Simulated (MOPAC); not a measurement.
**CHClInNO (SMILES O=C=[N][InH][Cl]) at PM3**

What is the adiabatic ionisation energy of CHClInNO at PM3? 

The results are computed with MOPAC 23.2.5.

3 further runs of the same task are left out: 1 that didn't finish, 2 set aside as unsound or not needed.

## 1. The system as given

CHClInNO has 6 atoms, charge 0, and is taken as a singlet. As SMILES, `O=C=[N][InH][Cl]`. All atoms were displaced at random from a relaxed shape. The run starts from this shape.

Bond lengths: O1–C2 1.173 Å, C2–N3 1.218 Å, N3–In4 2.007 Å, In4–Cl5 2.328 Å, In4–H6 1.672 Å. Angles: O1–C2–N3 174.9°, C2–N3–In4 135.3°, N3–In4–Cl5 111.3°, N3–In4–H6 123.7°, Cl5–In4–H6 125.0°.

## 2. A geometry optimisation at PM3

job.mop

```
CYCLES=300 GNORM=0.05 DISP PRECISE MULLIK PM3 THREADS=1 AUX(PRECISION=6)
job CHClInNO

O      1.629279    -2.317988     0.070830
C      0.885874    -1.463911     0.378055
N      0.118861    -0.616472     0.799012
In    -0.760190     1.017540     0.033991
Cl    -0.116788     1.369132    -2.175704
H     -1.783229     2.013393     0.904065
```

Launch:

```sh
$ mopac job.mop
```

job.out:

```text
MOPAC v23.2.5
PM3 CALCULATION RESULTS
[...]
 *  GNORM      - EXIT WHEN GRADIENT NORM DROPS BELOW 0.050
[...]
           Empirical Formula: C H N O In Cl  =     6 atoms
      MOLECULAR POINT GROUP   :   Cs
[...]
 CYCLE:     1 TIME:   0.008 TIME LEFT:  2.00D  GRAD.:    73.726 HEAT: -25.96755
[...]
 CYCLE:    31 TIME:   0.004 TIME LEFT:  2.00D  GRAD.:     0.043 HEAT: -27.23884
[...]
     SCF FIELD WAS ACHIEVED
[...]
                              SUM =        -27.23884 KCAL/MOL = FINAL HEAT OF FORMATION
          TOTAL ENERGY            =       -960.53536 EV
          ELECTRONIC ENERGY       =      -2291.42242 EV
          CORE-CORE REPULSION     =       1330.88706 EV
          COSMO AREA              =        130.72 SQUARE ANGSTROMS
          COSMO VOLUME            =        116.69 CUBIC ANGSTROMS
          GRADIENT NORM           =          0.04297          =       0.01754 PER ATOM
          IONIZATION POTENTIAL    =         10.605836 EV
          HOMO LUMO ENERGIES (EV) =        -10.606 -2.968
          NO. OF FILLED LEVELS    =         13
          MOLECULAR WEIGHT        =        193.2980         POINT GROUP:  Cs
[...]
                             CARTESIAN COORDINATES
   1    O        1.642544999    -2.371826060     0.125942339
   2    C        0.907217642    -1.470951064     0.348407239
   3    N        0.119834247    -0.600492010     0.755516276
   4   In       -0.758124444     1.029472876     0.024107057
   5   Cl       -0.138423152     1.381764151    -2.153285865
   6    H       -1.807123004     1.990344240     0.921513437
           Empirical Formula: C H N O In Cl  =     6 atoms
      MOLECULAR POINT GROUP   :   Cs
[...]
              NET ATOMIC CHARGES AND DIPOLE CONTRIBUTIONS
  ATOM NO.   TYPE          CHARGE      No. of ELECS.   s-Pop       p-Pop
    1          O          -0.224918        6.2249     1.85230     4.37262
    2          C           0.328623        3.6714     1.23582     2.43556
    3          N          -0.252005        5.2520     1.51628     3.73572
    4         In           0.091625        2.9084     1.13237     1.77600
    5         Cl          -0.024419        7.0244     1.96686     5.05756
    6          H           0.081095        0.9189     0.91891
 DIPOLE           X         Y         Z       TOTAL
 POINT-CHG.    -1.509     2.034     0.121     2.535
 HYBRID         0.737    -1.038     0.020     1.273
 SUM           -0.772     0.995     0.141     1.268
[...]
 * JOB ENDED NORMALLY *
[...]
```

It took 0.1 s on 1 thread of Arm Neoverse V2, shared host.

The path in brief:

```tsv
step	energy from the first frame kept (eV)	largest force (eV/Å)
0	0.0000	2.5701
2	-0.0318	1.7378
4	-0.0514	0.1892
6	-0.0536	0.1072
8	-0.0546	0.0325
10	-0.0547	0.0185
12	-0.0548	0.0272
14	-0.0550	0.0249
16	-0.0551	0.0097
18	-0.0551	0.0100
20	-0.0551	0.0104
22	-0.0551	0.0019
24	-0.0551	0.0044
26	-0.0551	0.0028
28	-0.0551	0.0027
30	-0.0551	0.0014
```

After the run. Bond lengths: O1–C2 1.184 Å, C2–N3 1.242 Å, N3–In4 1.991 Å, In4–Cl5 2.291 Å, In4–H6 1.682 Å. Angles: O1–C2–N3 171.2°, C2–N3–In4 137.1°, N3–In4–Cl5 110.8°, N3–In4–H6 123.1°, Cl5–In4–H6 126.0°.

## 3. The doublet cation: a structure relaxation at PM3

mol.mop

```
PM3 CYCLES=300 CHARGE=1 DISP DOUBLET GNORM=0.05 UHF THREADS=1 AUX(PRECISION=6)
CHClInNO, PM3

O      1.642545 1    -2.371826 1     0.125942 1
C      0.907218 1    -1.470951 1     0.348407 1
N      0.119834 1    -0.600492 1     0.755516 1
In    -0.758124 1     1.029473 1     0.024107 1
Cl    -0.138423 1     1.381764 1    -2.153286 1
H     -1.807123 1     1.990344 1     0.921513 1
```

Launch:

```sh
$ mopac mol.mop
```

mol.out:

```text
MOPAC v23.2.5
PM3 CALCULATION RESULTS
[...]
 *  GNORM      - EXIT WHEN GRADIENT NORM DROPS BELOW 0.050
[...]
           Empirical Formula: C H N O In Cl  =     6 atoms
      MOLECULAR POINT GROUP   :   Cs
[...]
 CYCLE:     1 TIME:   0.008 TIME LEFT:  2.00D  GRAD.:    95.921 HEAT:  200.9358
[...]
 CYCLE:    71 TIME:   0.000 TIME LEFT:  2.00D  GRAD.:     0.050 HEAT:  191.8335
[...]
     SCF FIELD WAS ACHIEVED
[...]
                              SUM =        191.83347 KCAL/MOL = FINAL HEAT OF FORMATION
          TOTAL ENERGY            =       -951.03549 EV
          ELECTRONIC ENERGY       =      -2241.42555 EV
          CORE-CORE REPULSION     =       1290.39007 EV
          COSMO AREA              =        133.67 SQUARE ANGSTROMS
          COSMO VOLUME            =        116.23 CUBIC ANGSTROMS
          GRADIENT NORM           =          0.04985          =       0.02035 PER ATOM
          IONIZATION POTENTIAL    =         15.211307 EV
          ALPHA SOMO LUMO (EV)    =        -15.227 -6.997
          BETA  SOMO LUMO (EV)    =        -15.211 -8.416
          NO. OF ALPHA ELECTRONS  =         13
          NO. OF BETA  ELECTRONS  =         12
          MOLECULAR WEIGHT        =        193.2980         POINT GROUP:  Cs
[...]
                             CARTESIAN COORDINATES
   1    O        1.620758525    -2.672827570     0.735918708
   2    C        1.023298290    -1.706080646     0.486575017
   3    N        0.372421938    -0.648225023     0.207726069
   4   In       -0.735434868     1.060068681    -0.078369236
   5   Cl       -0.428181614     1.780726823    -2.181178508
   6    H       -1.586301470     1.486477107     1.315537414
           Empirical Formula: C H N O In Cl  =     6 atoms
      MOLECULAR POINT GROUP   :   Cs
[...]
              NET ATOMIC CHARGES AND DIPOLE CONTRIBUTIONS
  ATOM NO.   TYPE          CHARGE      No. of ELECS.   s-Pop       p-Pop
    1          O           0.065963        5.9340     1.83893     4.09511
    2          C           0.357946        3.6421     1.22307     2.41899
    3          N           0.012431        4.9876     1.50646     3.48111
    4         In           0.183426        2.8166     1.21017     1.60641
    5         Cl           0.278163        6.7218     1.96878     4.75306
    6          H           0.102071        0.8979     0.89793
 DIPOLE           X         Y         Z       TOTAL
 POINT-CHG.     1.733    -2.610     0.346     3.152
 HYBRID         0.801    -1.465     0.635     1.787
 SUM            2.534    -4.075     0.981     4.898
[...]
                    (S**2)  =    0.781355
[...]
 * JOB ENDED NORMALLY *
[...]
```

It took 0.2 s on 1 thread of Arm Neoverse V2, shared host.

Step by step:

```tsv
step	energy from the first frame kept (eV)	largest force (eV/Å)
0	0.0000	3.5175
3	-0.1712	1.3811
6	-0.2752	0.3354
9	-0.3065	0.1805
12	-0.3441	0.3881
15	-0.3758	0.5596
18	-0.3853	0.1525
21	-0.3906	0.1438
24	-0.3923	0.1903
27	-0.3936	0.0940
30	-0.3938	0.0269
33	-0.3943	0.1250
36	-0.3946	0.0850
39	-0.3947	0.0509
42	-0.3947	0.0106
45	-0.3947	0.0264
48	-0.3947	0.0181
51	-0.3944	0.0496
54	-0.3947	0.0061
57	-0.3947	0.0102
60	-0.3947	0.0055
63	-0.3947	0.0018
66	-0.3947	0.0017
69	-0.3947	0.0019
70	-0.3947	0.0014
```

After the run. Bond lengths: O1–C2 1.163 Å, C2–N3 1.273 Å, N3–In4 2.056 Å, In4–Cl5 2.244 Å, In4–H6 1.688 Å. Angles: O1–C2–N3 179.7°, C2–N3–In4 175.2°, N3–In4–Cl5 108.9°, N3–In4–H6 111.5°, Cl5–In4–H6 139.6°.

## 4. Summary of results

At PM3:

| quantity | value |
| --- | --- |
| run 1, PM3: total energy at the end | -35.29902 Eh |
| run 1, PM3: dipole moment | 1.27 D |
| run 1, PM3: HOMO energy | -10.61 eV |
| run 1, PM3: LUMO energy | -2.97 eV |
| run 1, PM3: HOMO–LUMO gap | 7.64 eV |
| run 1, PM3: heat of formation | -27.2 kcal/mol |
| doublet cation: total energy at the end | -34.94991 Eh |
| doublet cation: HOMO energy (over α and β) | -15.21 eV |
| doublet cation: LUMO energy (over α and β) | -8.42 eV |
| doublet cation: heat of formation | 191.8 kcal/mol |
| doublet cation: ⟨S²⟩ | 0.781 |
| adiabatic ionisation energy (to the doublet cation, no zero-point term) | 9.500 eV |

**Reading.** The adiabatic ionisation energy (to the doublet cation, no zero-point term) is 9.50 eV (917 kJ/mol). The optimisation (run 1, PM3) took 30 steps and changed the energy by -0.055 eV. The optimisation (doublet cation) took 70 steps and changed the energy by -0.395 eV.
